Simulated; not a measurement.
# Cl2F4HW with multiplicity 2: reaction (atom abstraction by a radical), part 2 of 4

How high is the barrier for the reaction (atom abstraction by a radical)? Relax the two ends, then run a nudged elastic band between them. Meant to form: F2–Cl8; to break: W1–F2. The start is a guess near the saddle point, from which both ends are pulled out.

UHF/def2-SVP.

### 4 Pulling towards end B

Springs on the bonds that form and break draw the guess towards this end; the thresholds are loose.

input.yaml reads:

```yaml
crystal:
  periodic: [false, false, false]
  atoms:
    - { symbol: W, position_ang: [0.0, 0.0, 0.0] }
    - { symbol: F, position_ang: [0.0, 0.0, 2.1] }
    - { symbol: F, position_ang: [1.85, 0.0, 0.0] }
    - { symbol: Cl, position_ang: [0.0, 2.39, 0.0] }
    - { symbol: F, position_ang: [-1.85, 0.0, 0.0] }
    - { symbol: H, position_ang: [0.0, -1.72, 0.0] }
    - { symbol: F, position_ang: [0.0, 0.0, -1.85] }
    - { symbol: Cl, position_ang: [0.0, 0.0, 3.9] }
magnetization:
  spin_polarized: true
  initial_magnetization: 1
basis:
  gaussian: { orbitals: def2-SVP }
hamiltonian:
  xc: hf
relax:
  f_tol: 0.15
  max_steps: 25
  restrain:
    - { distance: [1, 7], at: 1.5, k: 30.0 }
    - { distance: [0, 1], at: 3.05, k: 30.0 }
output:
  orbitals: {}
```

Run with:

```bash
$ dft run input.yaml --threads 4 --pin off --max-ram 5120MiB --backend cpu --events-out ev --progress --plain --runs-dir out
```

The log of the run:

```text
Warning: RAYON_NUM_THREADS=4 ignored (pool sized by the plan → 4); use --threads N
The last accepted step is kept in <dir> (removed where the run ends without a failure and the disk answers)
Engine: dft, x86_64-unknown-linux-gnu
Functional definition: HF
  exchange = exact_x
  correlation = 0
1297 factors; integrals over basis functions are off by at most 4.1e-4 eV
mean field evaluation 1: about -37623.1792 eV, gradient 5.1e1 eV
mean field evaluation 2: about -37623.1875 eV, gradient 5.1e1 eV
mean field evaluation 4: about -37633.4552 eV, gradient 1.6e1 eV
mean field evaluation 8: about -37634.8956 eV, gradient 4.8e-1 eV
mean field evaluation 16: about -37626.4938 eV, gradient 1.1e1 eV
mean field evaluation 32: about -37634.9782 eV, gradient 6.6e-1 eV
mean field evaluation 64: about -37635.1576 eV, gradient 2.4e-1 eV
mean field evaluation 96: about -37635.8703 eV, gradient 1.3e-2 eV
mean field evaluation 128: about -37635.5121 eV, gradient 3.2e0 eV
mean field evaluation 160: about -37635.7033 eV, gradient 3.8e0 eV
mean field evaluation 192: about -37635.8715 eV, gradient 1.9e-2 eV
mean field evaluation 224: about -37635.7233 eV, gradient 6.5e-1 eV
mean field evaluation 256: about -37634.8350 eV, gradient 4.5e-1 eV
mean field evaluation 288: about -37634.3597 eV, gradient 3.8e-1 eV
mean field evaluation 320: about -37634.0938 eV, gradient 5.3e-1 eV
mean field evaluation 352: about -37634.9692 eV, gradient 3.4e0 eV
mean field evaluation 384: about -37633.8276 eV, gradient 4.2e0 eV
mean field evaluation 416: about -37634.3425 eV, gradient 5.7e-1 eV
mean field evaluation 448: about -37633.1300 eV, gradient 1.8e0 eV
mean field evaluation 480: about -37635.1590 eV, gradient 6.0e-3 eV
mean field evaluation 512: about -37633.7553 eV, gradient 4.2e0 eV
mean field evaluation 544: about -37630.0876 eV, gradient 1.2e1 eV
mean field evaluation 576: about -37634.4002 eV, gradient 3.7e-1 eV
mean field -37635.87608029 eV, -1383.0929354378 hartree, gradient 7.2e-8 eV, S^2 0.858128; 11 other end points of the search recorded, 0 dependent functions left out
the calculation of the forces begins
reference -37635.87608029 eV, -1383.0929354378 hartree; 43, 42 occupied and 86, 87 virtual orbitals, 1297 factors
relax step   1: F+E_penalty+E_count = -37635.87608029 eV  Δ(F+E_penalty+E_count) = +0.000e0 eV  max|allowed force component| = 3.533e0 eV/Å  E_restraint = 14.88750000 eV  max|allowed force component, restraints' pulls added| = 4.103e1 eV/Å  Δτ_max = 0.0000 Å  (1723 SCF iters, accepted)
  distance F 1 - Cl 7 = 1.8000 Å
  distance W 0 - F 1 = 2.1000 Å
these checks for a lower state are left out or cut short: starts, cluster_reference, orbital_swaps, neighbouring_geometries, increment
1297 factors; integrals over basis functions are off by at most 5.8e-4 eV
mean field -37636.29920354 eV, -1383.1084849303 hartree, gradient 1.9e-5 eV, S^2 0.756887; 1 other end points of the search recorded, 0 dependent functions left out
the calculation of the forces begins
reference -37636.29920354 eV, -1383.1084849303 hartree; 43, 42 occupied and 86, 87 virtual orbitals, 1297 factors
relax step   2: F+E_penalty+E_count = -37636.29920354 eV  Δ(F+E_penalty+E_count) = -4.231e-1 eV  max|allowed force component| = 4.022e0 eV/Å  E_restraint = 5.43851498 eV  max|allowed force component, restraints' pulls added| = 2.090e1 eV/Å  Δτ_max = 0.1947 Å  (61 SCF iters, accepted)
  distance F 1 - Cl 7 = 1.6257 Å
  distance W 0 - F 1 = 2.4611 Å
these checks for a lower state are left out or cut short: starts, cluster_reference, orbital_swaps, neighbouring_geometries, increment
1297 factors; integrals over basis functions are off by at most 9.8e-4 eV
mean field evaluation 608: about -37636.0555 eV, gradient 1.4e-5 eV
mean field -37636.05554831 eV, -1383.0995307658 hartree, gradient 1.4e-5 eV, S^2 0.757197; 0 other end points of the search recorded, 0 dependent functions left out
the calculation of the forces begins
reference -37636.05554831 eV, -1383.0995307658 hartree; 43, 42 occupied and 86, 87 virtual orbitals, 1297 factors
relax step   3: F+E_penalty+E_count = -37636.05554831 eV  Δ(F+E_penalty+E_count) = +2.437e-1 eV  max|allowed force component| = 5.540e0 eV/Å  E_restraint = 1.01418409 eV  max|allowed force component, restraints' pulls added| = 4.936e0 eV/Å  Δτ_max = 0.1948 Å  (56 SCF iters, accepted)
  distance F 1 - Cl 7 = 1.5123 Å
  distance W 0 - F 1 = 2.7903 Å
these checks for a lower state are left out or cut short: starts, cluster_reference, orbital_swaps, neighbouring_geometries, increment
1297 factors; integrals over basis functions are off by at most 8.0e-4 eV
mean field -37636.44944462 eV, -1383.1140061882 hartree, gradient 1.1e-5 eV, S^2 0.757233; 0 other end points of the search recorded, 0 dependent functions left out
the calculation of the forces begins
reference -37636.44944462 eV, -1383.1140061882 hartree; 43, 42 occupied and 86, 87 virtual orbitals, 1297 factors
relax step   4: F+E_penalty+E_count = -37636.44944462 eV  Δ(F+E_penalty+E_count) = -3.939e-1 eV  max|allowed force component| = 2.587e0 eV/Å  E_restraint = 0.07169518 eV  max|allowed force component, restraints' pulls added| = 4.894e-1 eV/Å  Δτ_max = 0.1996 Å  (54 SCF iters, accepted)
  distance F 1 - Cl 7 = 1.5634 Å
  distance W 0 - F 1 = 3.0224 Å
these checks for a lower state are left out or cut short: starts, cluster_reference, orbital_swaps, neighbouring_geometries, increment
1297 factors; integrals over basis functions are off by at most 6.6e-4 eV
mean field -37636.51209531 eV, -1383.1163085584 hartree, gradient 2.6e-5 eV, S^2 0.756923; 0 other end points of the search recorded, 0 dependent functions left out
the calculation of the forces begins
reference -37636.51209531 eV, -1383.1163085584 hartree; 43, 42 occupied and 86, 87 virtual orbitals, 1297 factors
relax step   5: F+E_penalty+E_count = -37636.51209531 eV  Δ(F+E_penalty+E_count) = -6.265e-2 eV  max|allowed force component| = 1.063e0 eV/Å  E_restraint = 0.14774686 eV  max|allowed force component, restraints' pulls added| = 2.001e0 eV/Å  Δτ_max = 0.1946 Å  (52 SCF iters, rejected (line search))
  distance F 1 - Cl 7 = 1.5976 Å
  distance W 0 - F 1 = 3.0681 Å
these checks for a lower state are left out or cut short: starts, cluster_reference, orbital_swaps, neighbouring_geometries, increment
1297 factors; integrals over basis functions are off by at most 7.6e-4 eV
mean field -37636.50488048 eV, -1383.1160434184 hartree, gradient 1.4e-5 eV, S^2 0.757143; 0 other end points of the search recorded, 0 dependent functions left out
the calculation of the forces begins
reference -37636.50488048 eV, -1383.1160434184 hartree; 43, 42 occupied and 86, 87 virtual orbitals, 1297 factors
relax step   6: F+E_penalty+E_count = -37636.50488048 eV  Δ(F+E_penalty+E_count) = -5.544e-2 eV  max|allowed force component| = 2.065e0 eV/Å  E_restraint = 0.08196336 eV  max|allowed force component, restraints' pulls added| = 3.340e-1 eV/Å  Δτ_max = 0.0931 Å  (52 SCF iters, accepted)
  distance F 1 - Cl 7 = 1.5739 Å
  distance W 0 - F 1 = 3.0473 Å
these checks for a lower state are left out or cut short: starts, cluster_reference, orbital_swaps, neighbouring_geometries, increment
1297 factors; integrals over basis functions are off by at most 7.4e-4 eV
mean field evaluation 640: about -37636.5159 eV, gradient 1.7e-5 eV
mean field -37636.51589046 eV, -1383.1164480278 hartree, gradient 8.6e-6 eV, S^2 0.757174; 0 other end points of the search recorded, 0 dependent functions left out
the calculation of the forces begins
reference -37636.51589046 eV, -1383.1164480278 hartree; 43, 42 occupied and 86, 87 virtual orbitals, 1297 factors
relax step   7: F+E_penalty+E_count = -37636.51589046 eV  Δ(F+E_penalty+E_count) = -1.101e-2 eV  max|allowed force component| = 2.005e0 eV/Å  E_restraint = 0.08356864 eV  max|allowed force component, restraints' pulls added| = 3.795e-1 eV/Å  Δτ_max = 0.0999 Å  (53 SCF iters, accepted)
  distance F 1 - Cl 7 = 1.5746 Å
  distance W 0 - F 1 = 3.0510 Å
these checks for a lower state are left out or cut short: starts, cluster_reference, orbital_swaps, neighbouring_geometries, increment
1297 factors; integrals over basis functions are off by at most 6.8e-4 eV
mean field -37636.54552563 eV, -1383.1175371000 hartree, gradient 9.5e-6 eV, S^2 0.757213; 0 other end points of the search recorded, 0 dependent functions left out
the calculation of the forces begins
reference -37636.54552563 eV, -1383.1175371000 hartree; 43, 42 occupied and 86, 87 virtual orbitals, 1297 factors
relax step   8: F+E_penalty+E_count = -37636.54552563 eV  Δ(F+E_penalty+E_count) = -2.964e-2 eV  max|allowed force component| = 1.588e0 eV/Å  E_restraint = 0.10590009 eV  max|allowed force component, restraints' pulls added| = 1.017e0 eV/Å  Δτ_max = 0.0849 Å  (52 SCF iters, accepted)
  distance F 1 - Cl 7 = 1.5840 Å
  distance W 0 - F 1 = 3.0498 Å
these checks for a lower state are left out or cut short: starts, cluster_reference, orbital_swaps, neighbouring_geometries, increment
1297 factors; integrals over basis functions are off by at most 7.0e-4 eV
mean field -37636.53774057 eV, -1383.1172510045 hartree, gradient 1.8e-5 eV, S^2 0.757510; 0 other end points of the search recorded, 0 dependent functions left out
the calculation of the forces begins
reference -37636.53774057 eV, -1383.1172510045 hartree; 43, 42 occupied and 86, 87 virtual orbitals, 1297 factors
relax step   9: F+E_penalty+E_count = -37636.53774057 eV  Δ(F+E_penalty+E_count) = +7.785e-3 eV  max|allowed force component| = 2.105e0 eV/Å  E_restraint = 0.07569019 eV  max|allowed force component, restraints' pulls added| = 8.955e-2 eV/Å  Δτ_max = 0.1562 Å  (52 SCF iters, accepted)
  distance F 1 - Cl 7 = 1.5710 Å
  distance W 0 - F 1 = 3.0466 Å
1297 factors; integrals over basis functions are off by at most 7.0e-4 eV
mean field evaluation 672: about -37636.5161 eV, gradient 6.2e-1 eV
mean field evaluation 704: about -37636.2792 eV, gradient 9.9e-1 eV
mean field evaluation 736: about -37635.9545 eV, gradient 5.4e-1 eV
mean field evaluation 768: about -37636.4937 eV, gradient 1.9e0 eV
mean field evaluation 800: about -37633.0682 eV, gradient 3.7e0 eV
mean field evaluation 832: about -37632.4555 eV, gradient 3.9e0 eV
mean field evaluation 864: about -37630.8191 eV, gradient 3.5e0 eV
mean field evaluation 896: about -37629.0933 eV, gradient 9.6e0 eV
mean field -37636.53774057 eV, -1383.1172510045 hartree, gradient 1.8e-5 eV, S^2 0.757510; 5 other end points of the search recorded, 0 dependent functions left out
the calculation of the forces begins
reference -37636.53774057 eV, -1383.1172510045 hartree; 43, 42 occupied and 86, 87 virtual orbitals, 1297 factors
Total energy: -37636.53774057 eV, -1383.1172510045 hartree
Atom 0 at    -0.000014     0.058157    -0.356164 Å, force     0.000185    -0.085580     0.011155 eV/Å
Atom 1 at     0.000160    -0.309590     2.668178 Å, force     0.000282    -0.723347    -2.104955 eV/Å
Atom 2 at     1.716706    -0.082522     0.221494 Å, force    -0.016170     0.052504     0.043060 eV/Å
Atom 3 at    -0.000005     2.454693    -0.175086 Å, force     0.000013    -0.079974     0.060306 eV/Å
Atom 4 at    -1.716746    -0.082493     0.221455 Å, force     0.016058     0.052436     0.043176 eV/Å
Atom 5 at    -0.000015    -1.656051    -0.372320 Å, force    -0.000034    -0.014465     0.043627 eV/Å
Atom 6 at     0.000000     0.030297    -2.190760 Å, force    -0.000001     0.036561    -0.003332 eV/Å
Atom 7 at    -0.000086     0.257510     4.133203 Å, force    -0.000332     0.761865     1.906963 eV/Å
Dipole moment:    -0.000053    -0.302209     0.649391 e Å
```

It took 41 s on 4 threads of AMD EPYC 9R45 (Zen 5), shared host; peak memory 0.72 GiB.

Step by step:

```csv
step,energy from step 1 (eV),largest force component (eV/Å)
1,0.0000,3.5330
2,-0.4231,4.0223
3,-0.1795,5.5397
4,-0.5734,2.5872
5x,-0.6360,1.0628
6,-0.6288,2.0652
7,-0.6398,2.0052
8,-0.6694,1.5879
9,-0.6617,2.1050
```

Step 1 is the start. 1 step was tried and not accepted (5; marked x where the table lists them). Energies and forces in the table leave out the springs, which the log lists apart; the run stops on the force with the springs' pull added.

After: Bond lengths: W1–F3 1.817 Å, W1–Cl4 2.403 Å, W1–F5 1.817 Å, W1–H6 1.714 Å, W1–F7 1.835 Å, F2–Cl8 1.571 Å. Angles: F3–W1–Cl4 93.1°, F3–W1–F5 141.8°, F3–W1–H6 85.7°, F3–W1–F7 108.5°, Cl4–W1–F5 93.1°, Cl4–W1–H6 176.2°, Cl4–W1–F7 95.2°, F5–W1–H6 85.7°, F5–W1–F7 108.5°, H6–W1–F7 88.6°.

Pairs that crossed the distance rule for bonds on the way: moved apart W1–F2.

[end of part 2 of 4]
